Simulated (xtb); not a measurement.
# GFN0-xTB run of C3H11SSi+ (SMILES C[SiH2][S+](C)C)

What is the energy change on altering one bond length of C3H11SSi+ at GFN0-xTB? 

The results are computed with xtb 6.7.1.

3 further runs of the same task are left out: 3 set aside as unsound or not needed.

## (1) The structure to begin with

C3H11SSi+: 16 atoms, total charge +1, spin state singlet. SMILES: `C[SiH2][S+](C)C`. The shape is that of a GFN2-xTB optimisation. This is one conformer, not always the lowest.

Bond lengths: C1–Si2 1.886 Å, Si2–S3 2.339 Å, S3–C4 1.814 Å, S3–C5 1.814 Å, C1–H6 1.088 Å, C1–H7 1.090 Å, C1–H8 1.090 Å, Si2–H9 1.456 Å, Si2–H10 1.456 Å, C4–H11 1.085 Å, C4–H12 1.086 Å, C4–H13 1.085 Å, C5–H14 1.085 Å, C5–H15 1.086 Å, C5–H16 1.085 Å. Some angles: C1–Si2–S3 106.1°, Si2–S3–C4 102.9°, Si2–S3–C5 102.9°, C4–S3–C5 100.3°, C1–Si2–H9 117.1°, C1–Si2–H10 117.1°, S3–Si2–H9 97.1°, S3–Si2–H10 97.0°, Si2–C1–H6 109.5°, Si2–C1–H7 112.9°.

## (2) Energy and gradient at GFN0-xTB

File coord:

```
$coord angs
     0.3043100     1.6993300    -1.0927700  C
     0.8672200     1.3364500     0.6705000  Si
     0.1115400    -0.8212500     1.1634400  S
     0.7346600    -1.7975000    -0.2321400  C
    -1.6499800    -0.7387700     0.7389800  C
     0.6328600     2.6961400    -1.3810100  H
     0.7281400     1.0101900    -1.8235800  H
    -0.7803300     1.6869600    -1.2028600  H
     2.2856900     1.0816200     0.8742700  H
     0.1617900     2.0206500     1.7452100  H
     1.8187400    -1.7971500    -0.1791600  H
     0.3707800    -2.8151200    -0.1219400  H
     0.3973800    -1.3772100    -1.1736400  H
    -1.7806500    -0.4171400    -0.2889100  H
    -2.0786400    -1.7266500     0.8819300  H
    -2.1235000    -0.0405500     1.4216800  H
$end
```

Command:

```
xtb coord --gfn 0 --grad -c 1 -u 0 > xtb.out 2> xtb.err
```

The log of the run:

```text
* xtb version 6.7.1
[...]
          :  # basis functions                  54          :
[...]
          :  # electrons                        32          :
[...]
 Zeroth order Hamiltonian       ...        0 min,  0.000 sec (  8.433%)
[...]
         ::                     SUMMARY                     ::
         :::::::::::::::::::::::::::::::::::::::::::::::::::::
         :: total energy             -15.896843500859 Eh    ::
         :: gradient norm              0.034381833569 Eh/a0 ::
         :: HOMO-LUMO gap              4.136223638523 eV    ::
         ::.................................................::
         :: H0 energy                -17.391189081508 Eh    ::
         :: repulsion energy           0.227384137504 Eh    ::
         :: electrostat energy         1.271360108958 Eh    ::
         :: -> Gsolv                   0.000000000000 Eh    ::
         ::    -> Gsasa                0.000000000000 Eh    ::
         ::    -> Gshift               0.000000000000 Eh    ::
         :: dispersion energy         -0.004398665814 Eh    ::
         :: short-range corr.          0.000000000000 Eh    ::
         :: add. restraining           0.000000000000 Eh    ::
         :: total charge               1.000000000000 e     ::
         :::::::::::::::::::::::::::::::::::::::::::::::::::::
[...]
        16        2.0000           -0.4130958             -11.2409 (HOMO)
        17                         -0.2610924              -7.1047 (LUMO)
[...]
     #   Z          covCN         q      C6AA      α(0)
     1   6 C        3.650    -0.706    44.046     9.637
     2  14 Si       3.551     0.516   138.347    21.864
     3  16 S        2.773     0.161   132.219    19.387
     4   6 C        3.745    -0.481    35.258     8.571
     5   6 C        3.745    -0.481    35.260     8.572
     6   1 H        0.925     0.271     0.803     1.401
     7   1 H        0.925     0.243     0.906     1.488
     8   1 H        0.925     0.243     0.905     1.488
     9   1 H        0.920    -0.020     3.427     2.895
    10   1 H        0.920    -0.020     3.425     2.895
    11   1 H        0.925     0.213     1.034     1.590
    12   1 H        0.925     0.233     0.948     1.522
    13   1 H        0.925     0.191     1.143     1.672
    14   1 H        0.925     0.192     1.142     1.671
[...]
     #   Z sym  total        # sym  WBO       # sym  WBO       # sym  WBO
 ---------------------------------------------------------------------------
     1   6 C    3.901 --     2 Si   0.997     8 H    0.952     7 H    0.952
                             6 H    0.949
     2  14 Si   3.623 --     1 C    0.997     9 H    0.887    10 H    0.887
                             3 S    0.657
     3  16 S    2.691 --     4 C    0.987     5 C    0.987     2 Si   0.657
     4   6 C    3.967 --     3 S    0.987    13 H    0.975    12 H    0.974
                            11 H    0.972
     5   6 C    3.967 --     3 S    0.987    14 H    0.975    15 H    0.974
                            16 H    0.972
     6   1 H    0.986 --     1 C    0.949
     7   1 H    0.982 --     1 C    0.952
     8   1 H    0.982 --     1 C    0.952
     9   1 H    0.926 --     2 Si   0.887
[...]
          | TOTAL ENERGY              -15.896843500859 Eh   |
          | GRADIENT NORM               0.034381833569 Eh/α |
          | HOMO-LUMO GAP               4.136223638523 eV   |
           -------------------------------------------------
[...]
```

Standard error:

```text
normal termination of xtb
```

It took 0.025 s on 1 thread of Intel Xeon 6975P-C (Granite Rapids), shared host.

## (3) The distorted shape

File input.xyz:

```xyz
16

C      0.408849     1.442020    -0.270437
Si     0.971759     1.079140     1.492833
S      0.216079    -1.078560     1.985773
C      0.839199    -2.054810     0.590193
C     -1.545441    -0.996080     1.561313
H      0.737399     2.438830    -0.558677
H      0.832679     0.752880    -1.001247
H     -0.675791     1.429650    -0.380527
H      2.390229     0.824310     1.696603
H      0.266329     1.763340     2.567543
H      1.923279    -2.054460     0.643173
H      0.475319    -3.072430     0.700393
H      0.501919    -1.634520    -0.351307
H     -1.780650    -0.417140    -0.288910
H     -1.974101    -1.983960     1.704263
H     -2.018961    -0.297860     2.244013
```

Command:

```
xtb -c 1 -u 0 --grad --json --gfn0 -- input.xyz > run.log
```

The log of the run:

```text
* xtb version 6.7.1
[...]
[WARNING] Please study the warnings concerning your input carefully
-1- prog_main_parseArguments: The use of '--gfn0' is discouraged, please use '--gfn 0' next time
########################################################################
[...]
          :  # basis functions                  54          :
[...]
          :  # electrons                        32          :
[...]
 Zeroth order Hamiltonian       ...        0 min,  0.000 sec (  8.922%)
[...]
         ::                     SUMMARY                     ::
         :::::::::::::::::::::::::::::::::::::::::::::::::::::
         :: total energy             -15.794638461221 Eh    ::
         :: gradient norm              0.077352139921 Eh/a0 ::
         :: HOMO-LUMO gap              2.098485199561 eV    ::
         ::.................................................::
         :: H0 energy                -17.267612864428 Eh    ::
         :: repulsion energy           0.207672804438 Eh    ::
         :: electrostat energy         1.270060014191 Eh    ::
         :: -> Gsolv                   0.000000000000 Eh    ::
         ::    -> Gsasa                0.000000000000 Eh    ::
         ::    -> Gshift               0.000000000000 Eh    ::
         :: dispersion energy         -0.004758415423 Eh    ::
         :: short-range corr.          0.000000000000 Eh    ::
         :: add. restraining           0.000000000000 Eh    ::
         :: total charge               1.000000000000 e     ::
         :::::::::::::::::::::::::::::::::::::::::::::::::::::
[...]
        16        2.0000           -0.4172271             -11.3533 (HOMO)
        17                         -0.3401091              -9.2548 (LUMO)
[...]
     #   Z          covCN         q      C6AA      α(0)
     1   6 C        3.650    -0.700    43.773     9.607
     2  14 Si       3.551     0.518   138.290    21.859
     3  16 S        2.773     0.168   131.947    19.367
     4   6 C        3.745    -0.473    35.008     8.541
     5   6 C        2.820    -0.432    43.159    10.730
     6   1 H        0.925     0.269     0.808     1.406
     7   1 H        0.925     0.242     0.910     1.492
     8   1 H        0.925     0.245     0.896     1.480
     9   1 H        0.920    -0.020     3.436     2.899
    10   1 H        0.920    -0.019     3.410     2.888
    11   1 H        0.925     0.210     1.047     1.600
    12   1 H        0.925     0.232     0.951     1.525
    13   1 H        0.925     0.196     1.120     1.655
    14   1 H        0.000     0.094     4.584     3.915
[...]
     #   Z sym  total        # sym  WBO       # sym  WBO       # sym  WBO
 ---------------------------------------------------------------------------
     1   6 C    3.904 --     2 Si   0.997     7 H    0.953     6 H    0.947
                             8 H    0.944
     2  14 Si   3.593 --     1 C    0.997     9 H    0.886    10 H    0.886
                             3 S    0.587
     3  16 S    2.825 --     5 C    1.131     4 C    0.972     2 Si   0.587
     4   6 C    3.964 --    12 H    0.973     3 S    0.972    11 H    0.972
                            13 H    0.968
     5   6 C    3.854 --     3 S    1.131    15 H    0.980    16 H    0.979
                            14 H    0.651
     6   1 H    0.986 --     1 C    0.947
     7   1 H    0.983 --     1 C    0.953
     8   1 H    1.000 --     1 C    0.944
     9   1 H    0.926 --     2 Si   0.886
[...]
          | TOTAL ENERGY              -15.794638461221 Eh   |
          | GRADIENT NORM               0.077352139921 Eh/α |
          | HOMO-LUMO GAP               2.098485199561 eV   |
           -------------------------------------------------
[...]
```

Standard error:

```text
normal termination of xtb
```

It took 0.029 s on 1 thread of Intel Xeon 6975P-C (Granite Rapids), shared host.

## (4) What came out

At GFN0-xTB:

```
                                                          quantity          value
                                         first shape: total energy   -15.89684 Eh
                                          first shape: HOMO energy      -11.24 eV
                                          first shape: LUMO energy       -7.10 eV
                                        first shape: HOMO–LUMO gap        4.14 eV
                                    first shape: dispersion energy  -11.55 kJ/mol
                             first shape: largest force on an atom     1.347 eV/Å
                       first shape: mean polarisability (D4 model)     87.8 bohr³
                                     distorted shape: total energy   -15.79464 Eh
                                      distorted shape: HOMO energy      -11.35 eV
                                      distorted shape: LUMO energy       -9.25 eV
                                    distorted shape: HOMO–LUMO gap        2.10 eV
                                distorted shape: dispersion energy  -12.49 kJ/mol
                         distorted shape: largest force on an atom     2.537 eV/Å
                   distorted shape: mean polarisability (D4 model)     92.0 bohr³
energy change with the C5–H14 bond stretched from 1.085 to 1.953 Å       2.781 eV
```

**Reading.** With the C5–H14 bond stretched from 1.085 to 1.953 Å the energy rises by 2.78 eV (268 kJ/mol). The first shape isn't relaxed at this level, so the change isn't measured from a minimum. The largest force (first shape) is 1.35 eV/Å: the shape isn't a stationary point for this species at this level.
